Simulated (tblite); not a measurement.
# GFN1-xTB run of CH5MoNO2 (SMILES [CH3][Mo]([NH2])(=[O])=[O])

What is the energy difference between two shapes of CH5MoNO2 at GFN1-xTB? The job is set up through a Python script.

The calculation is run with tblite 0.8.0.

5 further runs of the same task are left out: 5 set aside as unsound or not needed.

## (1) The system as given

The species is CH5MoNO2 (10 atoms), meant as a singlet with charge 0. SMILES: `[CH3][Mo]([NH2])(=[O])=[O]`. Geometry: optimised at GFN1-xTB. This is one conformer, not always the lowest.

Bond lengths: C1–Mo2 2.140 Å, Mo2–N3 1.854 Å, Mo2–O4 1.652 Å, Mo2–O5 1.652 Å, C1–H6 1.093 Å, C1–H7 1.093 Å, C1–H8 1.094 Å, N3–H9 1.010 Å, N3–H10 1.010 Å. Some angles: C1–Mo2–N3 101.8°, C1–Mo2–O4 101.5°, C1–Mo2–O5 101.5°, N3–Mo2–O4 111.3°, N3–Mo2–O5 111.3°, O4–Mo2–O5 125.5°, Mo2–C1–H6 111.9°, Mo2–C1–H7 111.9°, Mo2–C1–H8 111.9°, Mo2–N3–H9 126.2°.

## (2) The harmonic vibrations at GFN1-xTB

The input, geom.xyz:

```xyz
10

C     -1.452333    -0.226862    -0.000746
Mo     0.473317     0.431997    -0.660499
N      1.569453    -0.162105     0.712225
O      0.679959    -0.473654    -2.026902
O      0.292195     2.073665    -0.614805
H     -1.725932     0.213880     0.961752
H     -1.493747    -1.313401     0.114260
H     -2.240934     0.045509    -0.707639
H      1.883587     0.382720     1.502277
H      2.097535    -1.022748     0.723176
```

The input, script.py:

```python
# GFN1-xTB harmonic vibrations
import json
import numpy as np
from tblite.interface import Calculator
from tblite.interface import symbols_to_numbers
from ase.data import atomic_masses

symbols = list(map(str, np.loadtxt("geom.xyz", skiprows=2, usecols=0, dtype=str, ndmin=1)))
numbers = np.array(symbols_to_numbers(symbols))
positions = np.loadtxt("geom.xyz", skiprows=2, usecols=(1, 2, 3), ndmin=2) / 0.52917721

tb = Calculator("GFN1-xTB", numbers, positions, charge=0, uhf=0)
tb.set("verbosity", 0)
tb.set("accuracy", 0.01)
sp = tb.singlepoint()
h = 0.005  # bohr
n = positions.size
H, D = np.zeros((n, n)), np.zeros((n, 3))
for a in range(n):
    g, d = [], []
    for sign in (1, -1):
        x = positions.ravel().copy()
        x[a] += sign * h
        tb.update(x.reshape(-1, 3))
        y = tb.singlepoint()
        g.append(y.get('gradient').ravel())
        d.append(y.get('dipole'))
    H[a], D[a] = (g[0] - g[1]) / (2 * h), (d[0] - d[1]) / (2 * h)
mass = np.repeat(atomic_masses[numbers], 3)
H = (H + H.T) / 2 / np.sqrt(np.outer(mass, mass))
# project out translations and rotations
com = positions - atomic_masses[numbers] @ positions / atomic_masses[numbers].sum()
T = [np.tile(v, len(numbers)) for v in np.eye(3)] + [np.cross(com, v).ravel() for v in np.eye(3)]
U, sv, _ = np.linalg.svd((np.array(T) * np.sqrt(mass)).T)
Q = U[:, (sv > 1e-3 * sv.max()).sum():]
w, V = np.linalg.eigh(Q.T @ H @ Q)
freq = np.sign(w) * np.sqrt(np.abs(w)) * 5140.487
inten = (((Q @ V).T / np.sqrt(mass)) @ D) ** 2
inten = inten.sum(axis=1) * 974.88
print(f"E = {sp.get('energy'):.8f} Eh, max gradient {np.abs(sp.get('gradient')).max():.2e} Eh/bohr")
print("mode   frequency/cm^-1   IR/(km/mol)")
for i, (v, s) in enumerate(zip(freq, inten), 1):
    print(f"{i:4d} {v:14.2f} {s:14.3f}")
zpe = freq[freq > 0].sum() / 2 / 219474.63
print(f"imaginary modes: {(freq < -10).sum()}, zero-point energy {zpe:.6f} Eh = {zpe * 2625.4996:.4f} kJ/mol")
out = {k: np.asarray(sp.get(k)).tolist() for k in ("energy", "gradient", "charges", "dipole", "orbital-energies", "orbital-occupations")}
out.update(symbols=symbols, positions=(positions * 0.529177210903).tolist(), frequencies=freq.tolist(), intensities=inten.tolist(), zpe=zpe)
json.dump(out, open("results.json", "w"))
```

On the command line:

```bash
$ python script.py
```

Log:

```text
E = -19.56419958 Eh, max gradient 2.88e-05 Eh/bohr
mode   frequency/cm^-1   IR/(km/mol)
   1         105.06          0.320
   2         159.92          2.784
   3         180.62          0.146
   4         186.81          0.169
   5         205.30         72.109
   6         219.03         84.499
   7         397.44         18.383
   8         478.96         35.595
   9         535.58        101.812
  10         616.39         26.215
  11         644.30         56.411
  12         675.97        287.852
  13         688.82        195.445
  14         971.30         58.222
  15        1072.14        141.213
  16        1250.40          0.134
  17        1442.01         16.233
  18        1447.43         17.130
  19        1511.65         81.898
  20        2974.29          2.220
  21        3019.03         10.109
  22        3020.75         12.169
  23        3453.29         21.330
  24        3506.52          1.170
imaginary modes: 0, zero-point energy 0.065527 Eh = 172.0411 kJ/mol
```

Run time: 2 s. Hardware: 1 thread of AMD EPYC (Zen 3), shared host.

## (3) The distorted shape: energy and forces at GFN1-xTB

The input, xtb_job.py:

```python
import json
import numpy as np
from tblite.interface import Calculator
from tblite.interface import symbols_to_numbers

geometry = """
C     -0.948451    -0.491647     0.614168
Mo     0.978349     0.127853     0.025768
N      2.203449    -0.443547     1.393068
O      1.273449    -0.625547    -1.447332
O      0.903949     1.802053    -0.101632
H     -1.209051    -0.031047     1.569968
H     -0.973751    -1.579547     0.710468
H     -2.253600     0.065800    -0.747500
H      2.554749     0.168653     2.116068
H      2.774449    -1.273747     1.316568
"""
lines = [l.split() for l in geometry.strip().splitlines()]
symbols = [l[0] for l in lines]
numbers = np.array(symbols_to_numbers(symbols))
positions = np.array([l[1:4] for l in lines], float) / 0.529177210903

xtb = Calculator("GFN1-xTB", numbers, positions, charge=0, uhf=0)
xtb.set("verbosity", 0)
xtb.set("accuracy", 0.1)
xtb.add("spin-polarization", 1.0)
res = xtb.singlepoint()

print(f"total energy: {res.get('energy'):.8f} Eh")
eps = np.atleast_2d(res.get("orbital-energies")) * 27.211386
occ = np.atleast_2d(res.get("orbital-occupations"))
filled = occ.sum(axis=0) if eps.shape[0] == 1 else occ[0]
homo = np.nonzero(filled > 0.5)[0].max()
print("  MO   occupation   energy/eV")
for i in range(max(0, homo - 4), min(eps.shape[1], homo + 5)):
    print(f"{i + 1:4d} {filled[i]:10.4f} {eps[0, i]:12.4f}")
mu = res.get("dipole") * 2.541746
print(f"Dipole moment: {np.linalg.norm(mu):.4f} D, components " + " ".join(f"{c:.4f}" for c in mu))
q = res.get("charges")
g = res.get("gradient")
print("atom     charge      dE/dx        dE/dy        dE/dz   (Eh/bohr)")
for i, s in enumerate(symbols):
    print(f"{s:<2}{i + 1:<3} {q[i]:9.4f} {g[i, 0]:12.7f} {g[i, 1]:12.7f} {g[i, 2]:12.7f}")
print(f"gradient norm {np.linalg.norm(g):.6f} Eh/bohr")
out = {k: np.asarray(res.get(k)).tolist() for k in ("energy", "gradient", "charges", "dipole", "orbital-energies", "orbital-occupations")}
out.update(symbols=symbols, positions=(positions * 0.529177210903).tolist())
json.dump(out, open("results.json", "w"))
```

On the command line:

```bash
$ python xtb_job.py
```

Log:

```text
total energy: -19.43630405 Eh
  MO   occupation   energy/eV
  12     1.0000     -13.4036
  13     1.0000     -13.0353
  14     1.0000     -12.7862
  15     1.0000     -12.2967
  16     1.0000     -12.1383
  17     0.0000      -9.1967
  18     0.0000      -7.5545
  19     0.0000      -7.4712
  20     0.0000      -6.0163
Dipole moment: 7.8947 D, components 1.1344 -3.6551 6.9051
atom     charge      dE/dx        dE/dy        dE/dz   (Eh/bohr)
C 1     -0.2763    0.0169228   -0.0160717    0.0335065
Mo2      1.6117   -0.0156069   -0.0166230    0.0257003
N 3     -0.6491    0.0205581   -0.0069761    0.0183652
O 4     -0.6709    0.0044538   -0.0009119   -0.0223193
O 5     -0.6709    0.0012587    0.0200722   -0.0106846
H 6      0.0669    0.0116291    0.0001102    0.0055268
H 7      0.0669    0.0119511   -0.0019634    0.0043467
H 8      0.0424   -0.0466185    0.0206846   -0.0500299
H 9      0.2397   -0.0029220    0.0049754    0.0000715
H 10     0.2397   -0.0016263   -0.0032963   -0.0044832
gradient norm 0.100976 Eh/bohr
```

Wall time 0.43 s (1 thread of AMD EPYC (Zen 3), shared host).

## (4) Results

Level: GFN1-xTB.

```
                                 quantity         value
                first shape: total energy  -19.56420 Eh
               first shape: dipole moment        6.57 D
                 first shape: HOMO energy     -12.27 eV
                 first shape: LUMO energy      -8.12 eV
               first shape: HOMO–LUMO gap       4.15 eV
    first shape: largest force on an atom    0.002 eV/Å
  first shape: lowest harmonic wavenumber      105 cm⁻¹
 first shape: highest harmonic wavenumber     3507 cm⁻¹
           first shape: zero-point energy  172.0 kJ/mol
            distorted shape: total energy  -19.43630 Eh
           distorted shape: dipole moment        7.89 D
             distorted shape: HOMO energy     -12.14 eV
             distorted shape: LUMO energy      -9.20 eV
           distorted shape: HOMO–LUMO gap       2.94 eV
distorted shape: largest force on an atom    3.674 eV/Å
   energy change with the atoms displaced      3.480 eV
```

In words: With the atoms displaced the energy rises by 3.48 eV (80 kcal/mol). All 24 modes (first shape) are real, so the shape is a minimum at this level. Mulliken charges (first shape) run from -0.69 on O5 to +1.66 on Mo2.
